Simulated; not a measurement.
**LiBH4: what a guessed cell relaxes into**

Where does this trial cell of LiBH4 go when cell and atoms are let free?

Method: DFT PBE, scalar-relativistic, plane waves, PAW.

1 further run of the same task is left out (it didn't finish).

### 1 The starting structure

Symmetry: C2/m, No. 12, monoclinic system. Conventional cell: a = 5.216 Å, b = 3.802 Å, c = 6.321 Å, α = 90.00°, β = 105.43°, γ = 90.00°. Li (site symmetry 2/m) has 4 H at 1.61 Å as nearest neighbours. B (site symmetry 2/m) is surrounded by 2 H at 1.18 Å. H (site symmetry -1) is surrounded by 2 Li at 1.61 Å. H (site symmetry 2) has 1 B at 1.18 Å as nearest neighbours.

Coordinates:

```cif
data_structure
_symmetry_space_group_name_H-M 'C2/m'
_symmetry_Int_Tables_number 12
_cell_length_a 5.2157
_cell_length_b 3.8025
_cell_length_c 6.3211
_cell_angle_alpha 90.000
_cell_angle_beta 105.426
_cell_angle_gamma 90.000
_cell_volume 120.85
loop_
_atom_site_label
_atom_site_type_symbol
_atom_site_symmetry_multiplicity
_atom_site_Wyckoff_symbol
_atom_site_fract_x
_atom_site_fract_y
_atom_site_fract_z
_atom_site_occupancy
Li1 Li 2 b 0.00000 0.50000 0.00000 1
B1 B 2 d 0.00000 0.50000 0.50000 1
H1 H 4 e 0.75000 0.75000 0.00000 1
H2 H 4 h 0.00000 0.18876 0.50000 1
```

Recipe of the guess: random cell by space group and Wyckoff sites (C2/m, No. 12). Lengths come from tabulated atomic sizes and are only a guess.

### 2 Probe: one point on a coarse mesh

Contents of input.yaml:

```yaml
crystal:
  lattice:
    - [2.60783427, -1.90124484, 0.0]
    - [2.60783427, 1.90124484, 0.0]
    - [-1.68140662, 0.0, 6.0933381]
  atoms:
    - { symbol: Li, position: [0.5, 0.5, 0.0] }
    - { symbol: B, position: [0.5, 0.5, 0.5] }
    - { symbol: H, position: [0.0, 0.5, 0.0] }
    - { symbol: H, position: [0.5, 0.0, 0.0] }
    - { symbol: H, position: [0.81124304, 0.18875696, 0.5] }
    - { symbol: H, position: [0.18875696, 0.81124304, 0.5] }
basis:
  ecutwfc: 420
kpoints:
  mp_grid: { grid: [6, 6, 4] }
hamiltonian:
  xc: pbe
scf:
  occupations: { method: gaussian, width: 0.1 }
  lower_state_search: "off"
output:
  forces: true
  stress: true
  eigenvalues: true
```

Started as:

```console
$ dft run input.yaml --threads 1 --pin off --max-ram 2560MiB --backend cpu --events-out ev --progress --plain --runs-dir out
```

Output:

```text
[... 36 lines left out ...]
SCF 1 converged in 7 iterations: F = -419.252061 eV  dr2 = 6.50e-9
SCF converged after 7 iterations
Free energy (F): -419.252061 eV
Harris-Foulkes:  -419.252061 eV  (|F-HF|=1.45e-9)
Internal energy: -419.246508 eV  (E = F + TS)
E sigma→0 (E₀):  -419.249284 eV
Entropy (-TS):   -0.005553 eV (-0.925 meV/atom)
Fermi energy:    0.035271 eV
--- Per-component energies (eV) ---
  E_band       = -127.564561
  E_kinetic    = 116.511781
  E_local      = -266.083843  (includes V_loc(G=0)·N_el)
  E_nonlocal   = -13.239129
  E_hartree    = 72.746944
  E_xc         = -74.367986
  E_vxc        = -92.409943  (∫ρ·V_xc dr)
  E_paw        = -101.656925  (= ΣΔE_a)
  E_vpaw       = -17.832813  (= ΣTr[D̂ρ^β])
  E_aug_tail   = -0.004639  (compensation charges beyond the density's cutoff)
  E_ewald      = -153.152712
  E_smearing   = -0.005553  (= −TS)
  E_closure    = 0.000000  (closes the sum)
  Σ components = -419.252061   (vs F -419.252061, Δ=0.00e0)
--- Forces (eV/Å), atoms counted from 1 ---
  atom   1  Li     0.00000000     0.00000000     0.00000000
  atom   2  B      0.00000000     0.00000000     0.00000000
  atom   3  H      0.00000000     0.00000000     0.00000000
  atom   4  H      0.00000000    -0.00000000     0.00000000
  atom   5  H      0.00000000     0.55355109     0.00000000
  atom   6  H      0.00000000    -0.55355109     0.00000000
  max |Σ_I F_I| component: 1.97e-31 eV/Å
--- Stress (GPa, compression-positive) ---
        7.164432       0.000000      -0.769188
        0.000000      -0.575795       0.000000
       -0.769176       0.000000      -3.018514
  P = ⅓ Tr σ = 1.1900 GPa (11.900 kbar)
--- Band table (eV; the first three rows and the last of 47) ---
  k-point 0: bands = ["-44.4379", "-10.4565", "-4.7150", "-4.0411", "-1.2286", "3.0860", "3.4452", "5.2284", "6.2701", "8.6421"]
  k-point 1: bands = ["-44.4379", "-10.4458", "-4.9051", "-4.0419", "-0.6348", "3.0972", "3.4475", "4.3749", "5.6749", "9.7418"]
  k-point 2: bands = ["-44.4379", "-10.4350", "-5.0678", "-4.0429", "0.1296", "3.1085", "3.2295", "3.4498", "5.5835", "10.1219"]
  k-point 46: bands = ["-44.4250", "-8.2743", "-5.1373", "-3.6602", "-1.5814", "0.5328", "1.2155", "2.2805", "5.9026", "6.8925"]
```

Run time: 4.1 s. Hardware: 1 thread of Intel Xeon at 2.50GHz (Skylake/Cascade Lake), shared host; peak memory 0.34 GiB.

The probe gives pressure 1.2 GPa, largest force 0.55 eV/Å, gap on this mesh none (metal). A cheap, loose relaxation comes first.

### 3 Rough relaxation on the coarse mesh

Edit input.yaml of step 2 so:

```diff
@@ -25 +25,6 @@
   eigenvalues: true
+relax:
+  adjacent_minimum: "off"
+  f_tol: 0.04
+  max_steps: 70
+  cell: { stress_tol: 0.4 }
```

Started as:

```console
$ dft run input.yaml --threads 1 --pin off --max-ram 2560MiB --backend cpu --events-out ev --progress --plain --runs-dir out
```

Output:

```text
Warning: RAYON_NUM_THREADS=1 ignored (pool sized by the plan → 1); use --threads N
Engine: dft, x86_64-unknown-linux-gnu
Pseudopotentials: kind: paw
Pseudopotential: Li, paw, valence charge 3, recommended cutoff 420 eV (normal), Li.paw
Pseudopotential: B, paw, valence charge 3, recommended cutoff 420 eV (normal), B.paw
Pseudopotential: H, paw, valence charge 1, recommended cutoff 420 eV (normal), H.paw
Functional definition: PBE
  parameter kappa = 0.804
  parameter beta = 0.06672455060314922
  exchange = pbe_x(kappa = kappa, mu = beta*pi^2/3)
  correlation = pbe_c(beta = beta)
Crystal: 6 atoms, lattice volume = 60.423 Å³
Basis set: ecut = 420 eV, 1201 PW (Γ), exchange–correlation on 48×48×90 points (8 copies of the dense FFT grid, shifted against one another)
Bands: 11, of which v1, the nominal top of the filled ones, is band 5 counted from 1 (4 counted from 0)
Symmetry: 4 space group operations
Space group: C2/m (ITA 12), of the structure as read, at distance tolerance 3.9e-5 Å
k-points: 47 of 144
Non-local potential: Li, projectors of the file, l = 0: 3, l = 1: 2, l = 2: 1
Non-local potential: B, projectors of the file, l = 0: 2, l = 1: 2, l = 2: 1
Non-local potential: H, projectors of the file, l = 0: 2, l = 1: 1
PAW form: soft (Blöchl's): semilocal exchange-correlation on the pseudo side does not see the compensation charge
PAW one-centre angular grid: Li, 110 points (default); XC on 64 Gauss nodes
PAW one-centre angular grid: B, 110 points (default); XC on 64 Gauss nodes
PAW one-centre angular grid: H, 110 points (default); XC on 64 Gauss nodes
Initial density: superposition of atomic densities (neutral atoms: chi_scale 0, normalization atom), corrected by the library's trained network
Initial wavefunctions: pseudopotential atomic-orbital guess
Functional: x = pbe(κ = 0.804, μ = 0.2195149727645171), c = pbe(β = 0.06672455060314922)
SCF iter   1: F=—  HF=-419.276261 eV  |F-HF|=—  |Δ(HF+E_count)|=         —  Δρ=1.15e-2  dr2=2.46e-1  ethr=1.77e-3  ⟨swp⟩=5.0  Hψ=3137  notcnv=0
preconditioner: auto → none  [metal: Δε(μ)=0.045 eV  Ē_g=10.093 eV  σ=0.100 eV  W_gap=0.25  n_scr=2 (ndim 8)  ℏωp=13.5 eV  f_vac=0.000  D(μ)=1.86/eV (n_scr^D=12)  sad-step TF]
SCF iter   2: F=—  HF=-419.272997 eV  |F-HF|=—  |Δ(HF+E_count)|=   3.26e-3  Δρ=9.39e-3  dr2=1.88e-1  ethr=1.77e-3  ⟨swp⟩=1.0  Hψ=893  notcnv=0
SCF iter   3: F=—  HF=-419.249604 eV  |F-HF|=—  |Δ(HF+E_count)|=   2.34e-2  Δρ=3.43e-3  dr2=5.84e-3  ethr=1.77e-3  ⟨swp⟩=2.0  Hψ=597  notcnv=0
SCF iter   4: F=—  HF=-419.252011 eV  |F-HF|=—  |Δ(HF+E_count)|=   2.41e-3  Δρ=8.12e-4  dr2=6.12e-4  ethr=5.84e-5  ⟨swp⟩=2.0  Hψ=1062  notcnv=0  defer=58
SCF iter   5: F=—  HF=-419.252064 eV  |F-HF|=—  |Δ(HF+E_count)|=   5.31e-5  Δρ=1.77e-4  dr2=4.06e-5  ethr=6.12e-6  ⟨swp⟩=1.0  Hψ=455  notcnv=0  defer=58
SCF iter   6: F=—  HF=-419.252061 eV  |F-HF|=—  |Δ(HF+E_count)|=   2.98e-6  Δρ=4.46e-5  dr2=1.72e-6  ethr=4.06e-7  ⟨swp⟩=1.4  Hψ=477  notcnv=0  defer=59
SCF iter   7: F=-419.252061 eV  HF=-419.252061 eV  |F-HF|=1.91e-9  |Δ(HF+E_count)|=   2.45e-7  Δρ=3.95e-6  dr2=5.73e-9  ethr=1.00e-9  ⟨swp⟩=7.7  Hψ=2678  notcnv=0
SCF 1 converged in 7 iterations: F = -419.252061 eV  dr2 = 5.73e-9
relax step   1: F+E_penalty+E_count = -419.25206078 eV  Δ(F+E_penalty+E_count) = +0.000e0 eV  max|allowed force component| = 5.536e-1 eV/Å  Δτ_max = 0.0000 Å  P = +1.190 GPa  Ω = 60.423 Å³  (7 SCF iters, dr2 threshold 1.00e-7 eV, accepted)
Crystal: 6 atoms, lattice volume = 60.995 Å³
Basis set: ecut = 420 eV, 1207 PW (Γ), exchange–correlation on 48×48×90 points (8 copies of the dense FFT grid, shifted against one another)
Initial density: handed on by an earlier stage of this run
Initial wavefunctions: those handed on with the density
iter 1 solved again at ethr=5.46e-4 eV; its pass at ethr=3.10e-3 eV (dr2=5.46e-2 eV) is discarded
SCF iter   1: F=—  HF=-419.439150 eV  |F-HF|=—  |Δ(HF+E_count)|=         —  Δρ=7.83e-3  dr2=5.58e-2  ethr=5.46e-4  ⟨swp⟩=1.0  Hψ=4083  notcnv=0
preconditioner: auto → none  [metal: Δε(μ)=0.076 eV  Ē_g=10.039 eV  σ=0.100 eV  W_gap=0.41  n_scr=2 (ndim 8)  ℏωp=13.4 eV  f_vac=0.000  D(μ)=1.55/eV (n_scr^D=10)]
SCF iter   2: F=—  HF=-419.434177 eV  |F-HF|=—  |Δ(HF+E_count)|=   4.97e-3  Δρ=3.04e-3  dr2=4.13e-3  ethr=5.46e-4  ⟨swp⟩=1.1  Hψ=522  notcnv=0
SCF iter   3: F=—  HF=-419.434681 eV  |F-HF|=—  |Δ(HF+E_count)|=   5.04e-4  Δρ=1.04e-3  dr2=3.92e-4  ethr=4.13e-5  ⟨swp⟩=1.1  Hψ=522  notcnv=0
SCF iter   4: F=—  HF=-419.434888 eV  |F-HF|=—  |Δ(HF+E_count)|=   2.07e-4  Δρ=1.26e-4  dr2=1.05e-5  ethr=3.92e-6  ⟨swp⟩=2.7  Hψ=710  notcnv=0
SCF iter   5: F=—  HF=-419.434888 eV  |F-HF|=—  |Δ(HF+E_count)|=   2.85e-7  Δρ=2.70e-5  dr2=9.02e-7  ethr=1.05e-7  ⟨swp⟩=2.2  Hψ=657  notcnv=0
SCF iter   6: F=-419.434888 eV  HF=-419.434888 eV  |F-HF|=4.27e-9  |Δ(HF+E_count)|=   4.19e-8  Δρ=4.03e-6  dr2=1.02e-8  ethr=6.00e-9  ⟨swp⟩=5.4  Hψ=2474  notcnv=0
SCF 2 converged in 6 iterations: F = -419.434888 eV  dr2 = 1.02e-8
relax step   2: F+E_penalty+E_count = -419.43488842 eV  Δ(F+E_penalty+E_count) = -1.828e-1 eV  max|allowed force component| = 7.869e-2 eV/Å  Δτ_max = 0.0281 Å  P = +0.404 GPa  Ω = 60.995 Å³  energy of the carried Pulay correction = -5.473e-4 eV  (6 SCF iters, dr2 threshold 6.00e-7 eV, accepted)
Crystal: 6 atoms, lattice volume = 59.746 Å³
Basis set: ecut = 420 eV, 1167 PW (Γ), exchange–correlation on 48×48×90 points (8 copies of the dense FFT grid, shifted against one another)
iter 1 solved again at ethr=2.52e-4 eV; its pass at ethr=3.10e-3 eV (dr2=2.52e-2 eV) is discarded
SCF iter   1: F=—  HF=-419.567961 eV  |F-HF|=—  |Δ(HF+E_count)|=         —  Δρ=5.01e-3  dr2=2.52e-2  ethr=2.52e-4  ⟨swp⟩=1.0  Hψ=4155  notcnv=0
preconditioner: auto → none  [metal: Δε(μ)=0.051 eV  Ē_g=10.092 eV  σ=0.100 eV  W_gap=0.28  n_scr=6 (ndim 8)  ℏωp=13.6 eV  f_vac=0.000  D(μ)=1.98/eV (n_scr^D=16)]
SCF iter   2: F=—  HF=-419.566945 eV  |F-HF|=—  |Δ(HF+E_count)|=   1.02e-3  Δρ=2.16e-3  dr2=2.09e-3  ethr=2.52e-4  ⟨swp⟩=1.0  Hψ=517  notcnv=0
SCF iter   3: F=—  HF=-419.567495 eV  |F-HF|=—  |Δ(HF+E_count)|=   5.50e-4  Δρ=7.72e-4  dr2=3.23e-4  ethr=2.09e-5  ⟨swp⟩=2.1  Hψ=714  notcnv=0
SCF iter   4: F=—  HF=-419.567590 eV  |F-HF|=—  |Δ(HF+E_count)|=   9.51e-5  Δρ=1.22e-4  dr2=6.53e-6  ethr=3.23e-6  ⟨swp⟩=2.0  Hψ=707  notcnv=0
iter 5 did not close the SCF: its close was put off for the readings that it lacked (scf_convergence_deferred on its scf_iter line)
SCF iter   5: F=-419.567595 eV  HF=-419.567595 eV  |F-HF|=7.28e-8  |Δ(HF+E_count)|=   4.94e-6  Δρ=1.50e-5  dr2=7.27e-8  ethr=6.53e-8  ⟨swp⟩=2.7  Hψ=749  notcnv=0
SCF iter   6: F=-419.567595 eV  HF=-419.567595 eV  |F-HF|=2.08e-9  |Δ(HF+E_count)|=   8.34e-8  Δρ=3.19e-6  dr2=4.91e-9  ethr=7.27e-10  ⟨swp⟩=2.5  Hψ=1922  notcnv=0
SCF 3 converged in 6 iterations: F = -419.567595 eV  dr2 = 4.91e-9
relax step   3: F+E_penalty+E_count = -419.56759507 eV  Δ(F+E_penalty+E_count) = -1.327e-1 eV  max|allowed force component| = 3.312e-2 eV/Å  Δτ_max = 0.0035 Å  P = -0.052 GPa  Ω = 59.746 Å³  energy of the carried Pulay correction = +6.539e-4 eV  (6 SCF iters, dr2 threshold 6.00e-7 eV, accepted)
[... from here on, the SCF cycles and remarks between the steps are left out ...]
relax step   4: F+E_penalty+E_count = -419.68319199 eV  Δ(F+E_penalty+E_count) = -1.156e-1 eV  max|allowed force component| = 3.163e-2 eV/Å  Δτ_max = 0.0006 Å  P = -0.418 GPa  Ω = 57.875 Å³  energy of the carried Pulay correction = +2.501e-3 eV  (6 SCF iters, dr2 threshold 6.00e-7 eV, accepted)
relax step   5: F+E_penalty+E_count = -419.78401312 eV  Δ(F+E_penalty+E_count) = -1.008e-1 eV  max|allowed force component| = 8.481e-2 eV/Å  Δτ_max = 0.0030 Å  P = -0.306 GPa  Ω = 55.733 Å³  energy of the carried Pulay correction = +4.689e-3 eV  (6 SCF iters, dr2 threshold 6.00e-7 eV, accepted)
relax step   6: F+E_penalty+E_count = -419.87728504 eV  Δ(F+E_penalty+E_count) = -9.327e-2 eV  max|allowed force component| = 3.555e-2 eV/Å  Δτ_max = 0.0038 Å  P = -0.338 GPa  Ω = 53.221 Å³  energy of the carried Pulay correction = +7.360e-3 eV  (6 SCF iters, dr2 threshold 6.00e-7 eV, accepted)
relax step   7: F+E_penalty+E_count = -419.95831998 eV  Δ(F+E_penalty+E_count) = -8.103e-2 eV  max|allowed force component| = 6.049e-2 eV/Å  Δτ_max = 0.0083 Å  P = -0.148 GPa  Ω = 50.914 Å³  energy of the carried Pulay correction = +9.920e-3 eV  (6 SCF iters, dr2 threshold 6.00e-7 eV, accepted)
relax step   8: F+E_penalty+E_count = -419.99610435 eV  Δ(F+E_penalty+E_count) = -3.778e-2 eV  max|allowed force component| = 3.160e-1 eV/Å  Δτ_max = 0.0306 Å  P = -0.436 GPa  Ω = 48.236 Å³  energy of the carried Pulay correction = +1.303e-2 eV  (6 SCF iters, dr2 threshold 6.00e-7 eV, accepted)
relax step   9: F+E_penalty+E_count = -419.93381315 eV  Δ(F+E_penalty+E_count) = +6.229e-2 eV  max|allowed force component| = 1.497e0 eV/Å  Δτ_max = 0.0450 Å  P = +3.896 GPa  Ω = 45.759 Å³  energy of the carried Pulay correction = +1.604e-2 eV  (6 SCF iters, dr2 threshold 6.00e-7 eV, rejected (line search))
relax step  10: F+E_penalty+E_count = -420.00643459 eV  Δ(F+E_penalty+E_count) = -1.033e-2 eV  max|allowed force component| = 1.967e-2 eV/Å  Δτ_max = 0.0074 Å  P = +0.082 GPa  Ω = 47.867 Å³  energy of the carried Pulay correction = +1.347e-2 eV  (7 SCF iters, accepted)
relax step  11: F+E_penalty+E_count = -420.00729798 eV  Δ(F+E_penalty+E_count) = -8.634e-4 eV  max|allowed force component| = 1.680e-2 eV/Å  Δτ_max = 0.0004 Å  P = +0.040 GPa  Ω = 47.810 Å³  energy of the carried Pulay correction = +1.354e-2 eV  (6 SCF iters, dr2 threshold 4.65e-7 eV, accepted)
relax step  12: F+E_penalty+E_count = -420.03800272 eV  Δ(F+E_penalty+E_count) = -3.070e-2 eV  max|allowed force component| = 1.120e-2 eV/Å  Δτ_max = 0.0000 Å  P = +0.400 GPa  Ω = 47.810 Å³  stress off target by 1.15e0 GPa  SCF on the basis re-selected at this cell (its energy is not comparable with the rows above)  (6 SCF iters)
relax step  13: F+E_penalty+E_count = -420.04267140 eV  Δ(F+E_penalty+E_count) = -4.669e-3 eV  max|allowed force component| = 7.158e-3 eV/Å  Δτ_max = 0.0012 Å  P = -0.063 GPa  Ω = 47.739 Å³  energy of the carried Pulay correction = +1.532e-4 eV  (6 SCF iters, dr2 threshold 6.00e-7 eV, accepted)
relax step  14: F+E_penalty+E_count = -420.04335781 eV  Δ(F+E_penalty+E_count) = -6.864e-4 eV  max|allowed force component| = 1.715e-2 eV/Å  Δτ_max = 0.0075 Å  P = +0.033 GPa  Ω = 47.561 Å³  energy of the carried Pulay correction = +3.442e-4 eV  (6 SCF iters, dr2 threshold 6.00e-7 eV, accepted)
iter 1 solved again at ethr=5.48e-8 eV; its pass at ethr=3.10e-3 eV (dr2=5.48e-6 eV) is discarded
SCF iter   1: F=—  HF=-420.043146 eV  |F-HF|=—  |Δ(HF+E_count)|=         —  Δρ=1.97e-4  dr2=8.82e-7  ethr=5.48e-8  ⟨swp⟩=3.1  Hψ=4229  notcnv=0
preconditioner: auto → none  [metal: Δε(μ)=0.022 eV  Ē_g=10.833 eV  σ=0.100 eV  W_gap=0.12  n_scr=8 (ndim 8)  ℏωp=15.2 eV  f_vac=0.000  D(μ)=1.42/eV (n_scr^D=14)]
SCF iter   2: F=—  HF=-420.043316 eV  |F-HF|=—  |Δ(HF+E_count)|=   1.69e-4  Δρ=9.95e-5  dr2=2.29e-7  ethr=8.82e-9  ⟨swp⟩=2.0  Hψ=701  notcnv=0
iter 3 did not close the SCF: its close was put off for the readings that it lacked (scf_convergence_deferred on its scf_iter line)
SCF iter   3: F=-420.043372 eV  HF=-420.043372 eV  |F-HF|=3.69e-10  |Δ(HF+E_count)|=   5.66e-5  Δρ=2.42e-6  dr2=3.64e-9  ethr=2.29e-9  ⟨swp⟩=2.0  Hψ=704  notcnv=0
iter 4 did not close the SCF: its close was put off for the readings that it lacked (scf_convergence_deferred on its scf_iter line)
SCF iter   4: F=-420.043372 eV  HF=-420.043372 eV  |F-HF|=1.79e-9  |Δ(HF+E_count)|=  6.38e-10  Δρ=6.76e-7  dr2=7.78e-11  ethr=3.64e-11  ⟨swp⟩=1.2  Hψ=540  notcnv=0
iter 5 did not close the SCF: its close was put off for the readings that it lacked (scf_convergence_deferred on its scf_iter line)
SCF iter   5: F=-420.043372 eV  HF=-420.043372 eV  |F-HF|=6.39e-11  |Δ(HF+E_count)|=   1.76e-9  Δρ=1.17e-7  dr2=2.02e-12  ethr=1.00e-12  ⟨swp⟩=2.0  Hψ=697  notcnv=0
SCF iter   6: F=-420.043372 eV  HF=-420.043372 eV  |F-HF|=4.55e-13  |Δ(HF+E_count)|=  6.43e-11  Δρ=1.23e-8  dr2=6.10e-14  ethr=1.00e-12  ⟨swp⟩=1.4  Hψ=1385  notcnv=0
SCF 15 converged in 6 iterations: F = -420.043372 eV  dr2 = 6.10e-14
relax step  15: F+E_penalty+E_count = -420.04337225 eV  Δ(F+E_penalty+E_count) = -1.444e-5 eV  max|allowed force component| = 1.698e-2 eV/Å  Δτ_max = 0.0000 Å  P = +0.033 GPa  Ω = 47.561 Å³  stress off target by 2.06e-1 GPa  SCF on the basis re-selected at this cell (its energy is not comparable with the rows above)  (6 SCF iters)
basis re-selected at this cell: Δ(F+E_penalty+E_count) = -1.444e-5 eV, ΔP = -0.000 GPa vs the last step (what re-selecting the basis moved, of the pressure what is left beyond the Pulay correction that the steps carried, after the strain that the cell walked since its last selection, with what the two solves' SCF thresholds leave and, on support functions, any second-order correction that the steps lacked; it is no measure of the basis error at this ecutwfc). This SCF's stress stands 2.06e-1 GPa from its target on what of the cell is left free (relax.cell.stress_tol is 4.00e-1 GPa) and its largest allowed force component is 1.70e-2 eV/Å (relax.f_tol is 4.00e-2 eV/Å): within both
SCF converged after 6 iterations
Free energy (F): -420.043372 eV
Harris-Foulkes:  -420.043372 eV  (|F-HF|=4.55e-13)
Internal energy: -420.036283 eV  (E = F + TS)
E sigma→0 (E₀):  -420.039827 eV
Entropy (-TS):   -0.007090 eV (-1.182 meV/atom)
Fermi energy:    1.637258 eV
--- Per-component energies (eV) ---
  E_band       = -117.722116
  E_kinetic    = 117.366906
  E_local      = -225.767760  (includes V_loc(G=0)·N_el)
  E_nonlocal   = -13.893474
  E_hartree    = 58.187633
  E_xc         = -75.453362
  E_vxc        = -93.990041  (∫ρ·V_xc dr)
  E_paw        = -101.552467  (= ΣΔE_a)
  E_vpaw       = -17.808400  (= ΣTr[D̂ρ^β])
  E_aug_tail   = -0.004615  (compensation charges beyond the density's cutoff)
  E_ewald      = -178.919143
  E_smearing   = -0.007090  (= −TS)
  E_closure    = -0.000000  (closes the sum)
  Σ components = -420.043372   (vs F -420.043372, Δ=0.00e0)
--- Forces (eV/Å), atoms counted from 1 ---
  atom   1  Li    -0.00000000     0.00000000    -0.00000000
  atom   2  B      0.00000000     0.00000000    -0.00000000
  atom   3  H      0.00000000     0.00000000    -0.00000000
  atom   4  H      0.00000000     0.00000000    -0.00000000
  atom   5  H     -0.00000000     0.01698466     0.00000000
  atom   6  H      0.00000000    -0.01698466    -0.00000000
  max |Σ_I F_I| component: 2.20e-29 eV/Å
--- Stress (GPa, compression-positive) ---
        0.138987      -0.000000      -0.007453
       -0.000000       0.165134      -0.000000
       -0.007453      -0.000000      -0.205491
  P = ⅓ Tr σ = 0.0329 GPa (0.329 kbar)
--- Band table (eV; the first three rows and the last of 47) ---
  k-point 0: bands = ["-44.3082", "-9.2595", "-2.6676", "-1.7159", "1.3088", "3.5367", "3.5948", "6.0369", "8.6840", "9.2827", "10.8857"]
  k-point 1: bands = ["-44.3081", "-8.9304", "-3.6504", "-2.8145", "3.6336", "3.8309", "4.0809", "5.7743", "8.3927", "9.8708", "9.9503"]
  k-point 2: bands = ["-44.3080", "-8.4725", "-4.9767", "-2.9484", "3.7187", "4.6766", "5.0585", "6.6086", "7.8913", "9.4207", "10.2843"]
  k-point 46: bands = ["-44.3062", "-8.4878", "-2.9579", "-1.6620", "-0.4825", "2.0952", "2.4425", "4.8363", "8.9257", "9.1936", "10.1562"]
--- Relaxed structure (13 steps of the walk, 12 accepted, 2 SCFs on fresh bases) ---
  F+E_penalty+E_count = -420.04337225 eV   max|allowed force component| = 1.698e-2 eV/Å   (the final SCF, on the basis selected at the relaxed cell)
  cell:  # Å, volume = 47.5606 Å³
    - [3.2052256401763604, -1.8479297498267853, -0.5077203278489612]
    - [3.2052256401763604, 1.8479297498267853, -0.5077203278489612]
    - [-3.252890463707587, 0.0, 4.530158771397287]
  atoms:
    - { symbol: Li, position: [0.5000000000000001, 0.5000000000000001, 0.0] }
    - { symbol: B, position: [0.5000000000000001, 0.5000000000000001, 0.5] }
    - { symbol: H, position: [5.551115123125783e-17, 0.5000000000000001, 0.0] }
    - { symbol: H, position: [0.5000000000000001, 5.551115123125783e-17, 0.0] }
    - { symbol: H, position: [0.8147296070484802, 0.18527039295152004, 0.5] }
    - { symbol: H, position: [0.18527039295152004, 0.8147296070484802, 0.5] }
```

Wall time 72 s (1 thread of Intel Xeon at 2.50GHz (Skylake/Cascade Lake), shared host); peak memory 0.37 GiB.

Relaxation path:

```csv
step,E - E(step 1) (eV/cell),largest force component (eV/Å),pressure (GPa),volume (Å³)
1,0.0000,0.5536,1.19,60.42
2,-0.1828,0.0787,0.40,61.00
3,-0.3155,0.0331,-0.05,59.75
4,-0.4311,0.0316,-0.42,57.87
5,-0.5320,0.0848,-0.31,55.73
6,-0.6252,0.0356,-0.34,53.22
7,-0.7063,0.0605,-0.15,50.91
8,-0.7440,0.3160,-0.44,48.24
9,-0.6818,1.4968,3.90,45.76
10,-0.7544,0.0197,0.08,47.87
11,-0.7552,0.0168,0.04,47.81
12,-0.7859,0.0112,0.40,47.81
13,-0.7906,0.0072,-0.06,47.74
14,-0.7913,0.0172,0.03,47.56
15,-0.7913,0.0170,0.03,47.56
```

Step 1 is the start. Steps 12, 15 each repeat the geometry before them on a plane-wave basis chosen anew, so the energy can jump there without any move. Step 9 was tried and not accepted.

Lengths and angles in the start's conventional setting:

|  | before | after | change |
| --- | --- | --- | --- |
| a (Å) | 5.216 | 6.490 | +24.4 % |
| b (Å) | 3.802 | 3.696 | -2.8 % |
| c (Å) | 6.321 | 5.577 | -11.8 % |
| β (°) | 105.43 | 134.68 | +27.7 % |
| volume (Å³/atom) | 10.07 | 7.93 | -21.3 % |
| shortest distance (Å) | 1.183 | 1.163 | -1.7 % |
| space group (0.01 Å) | C2/m | C2/m | same |

The run keeps the 4 symmetry operations of the start, so it could not have lowered the symmetry.

(Part 1 of 2 ends here.)
